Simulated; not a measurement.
**Zn4Ge: a trial structure relaxed**

The task: take a trial cell of Zn4Ge to zero force and stress.

Method: DFT PBE, scalar-relativistic, plane waves, PAW.

### Step 1. The structure to begin with

It takes space group P6/mmm (No. 191, hexagonal). Conventional cell: a = 3.503 Å, b = 3.503 Å, c = 7.180 Å, α = 90.00°, β = 90.00°, γ = 120.00°. Around Zn (site symmetry -6m2) lie 3 Zn at 2.02 Å. Zn (site symmetry -6m2) is surrounded by 3 Ge at 2.02 Å and 3 Zn at 2.02 Å. Around Ge (site symmetry 6/mmm) lie 6 Zn at 2.02 Å.

Structure file:

```cif
data_structure
_symmetry_space_group_name_H-M 'P6/mmm'
_symmetry_Int_Tables_number 191
_cell_length_a 3.5029
_cell_length_b 3.5029
_cell_length_c 7.1798
_cell_angle_alpha 90.000
_cell_angle_beta 90.000
_cell_angle_gamma 120.000
_cell_volume 76.30
loop_
_atom_site_label
_atom_site_type_symbol
_atom_site_symmetry_multiplicity
_atom_site_Wyckoff_symbol
_atom_site_fract_x
_atom_site_fract_y
_atom_site_fract_z
_atom_site_occupancy
Zn1 Zn 2 d 0.33333 0.66667 0.50000 1
Zn2 Zn 2 c 0.33333 0.66667 0.00000 1
Ge1 Ge 1 a 0.00000 0.00000 0.00000 1
```

The cell is invented: random cell by space group and Wyckoff sites (P6/mmm, No. 191). Lengths come from tabulated atomic sizes and are only a guess.

### Step 2. A first look at the guess

Contents of input.yaml:

```yaml
crystal:
  lattice:
    - [3.50291147, 0.0, 0.0]
    - [-1.75145573, 3.03361032, 0.0]
    - [0.0, 0.0, 7.17978478]
  atoms:
    - { symbol: Zn, position: [0.33333333, 0.66666667, 0.5] }
    - { symbol: Zn, position: [0.66666667, 0.33333333, 0.5] }
    - { symbol: Zn, position: [0.33333333, 0.66666667, 0.0] }
    - { symbol: Zn, position: [0.66666667, 0.33333333, 0.0] }
    - { symbol: Ge, position: [0.0, 0.0, 0.0] }
basis:
  ecutwfc: 420
kpoints:
  mp_grid: { grid: [6, 6, 4] }
hamiltonian:
  xc: pbe
scf:
  occupations: { method: gaussian, width: 0.1 }
  lower_state_search: "off"
output:
  forces: true
  stress: true
  eigenvalues: true
```

On the command line:

```
$ dft run input.yaml --threads 1 --pin off --max-ram 2560MiB --backend cpu --events-out ev --progress --plain --runs-dir out
```

The program printed, cut to the lines that bear on the results:

```text
Warning: RAYON_NUM_THREADS=1 ignored (pool sized by the plan → 1); use --threads N
[...]
Pseudopotentials: kind: paw
Pseudopotential: Zn, paw, valence charge 12, recommended cutoff 420 eV (normal), Zn.paw
Pseudopotential: Ge, paw, valence charge 14, recommended cutoff 420 eV (normal), Ge.paw
Functional definition: PBE
[...]
Crystal: 5 atoms, lattice volume = 76.296 Å³
Basis set: ecut = 420 eV, 1505 PW (Γ), exchange–correlation on 48×48×96 points (8 copies of the dense FFT grid, shifted against one another)
Bands: 38, of which v1, the nominal top of the filled ones, is band 31 counted from 1 (30 counted from 0)
Symmetry: 24 space group operations
Space group: P6/mmm (ITA 191), of the structure as read, at distance tolerance 4.2e-5 Å
[...]
SCF converged after 9 iterations
Free energy (F): -17556.589443 eV
[...]
E sigma→0 (E₀):  -17556.581467 eV
Entropy (-TS):   -0.015952 eV (-3.190 meV/atom)
Fermi energy:    12.037181 eV
[...]
--- Forces (eV/Å), atoms counted from 1 ---
  atom   1  Zn     0.00000000    -0.00000000     0.00000000
  atom   2  Zn    -0.00000000     0.00000000     0.00000000
  atom   3  Zn    -0.00000000     0.00000000     0.00000000
  atom   4  Zn     0.00000000    -0.00000000     0.00000000
  atom   5  Ge     0.00000000     0.00000000     0.00000000
[...]
--- Stress (GPa, compression-positive) ---
      145.123141      -0.000000       0.000000
       -0.000000     145.123141       0.000000
        0.000000       0.000000       1.061758
  P = ⅓ Tr σ = 97.1027 GPa (971.027 kbar)
--- Band table (eV; the first three rows and the last of 21) ---
[...]
```

It took 8.5 s on 1 thread of Intel Xeon at 2.50GHz (Skylake/Cascade Lake), shared host; peak memory 0.39 GiB.

Read-out: pressure 97.1 GPa, largest force 0.00 eV/Å, gap on this mesh none (metal). A cheap, loose relaxation comes first.

(Continued in part 2 of 4.)
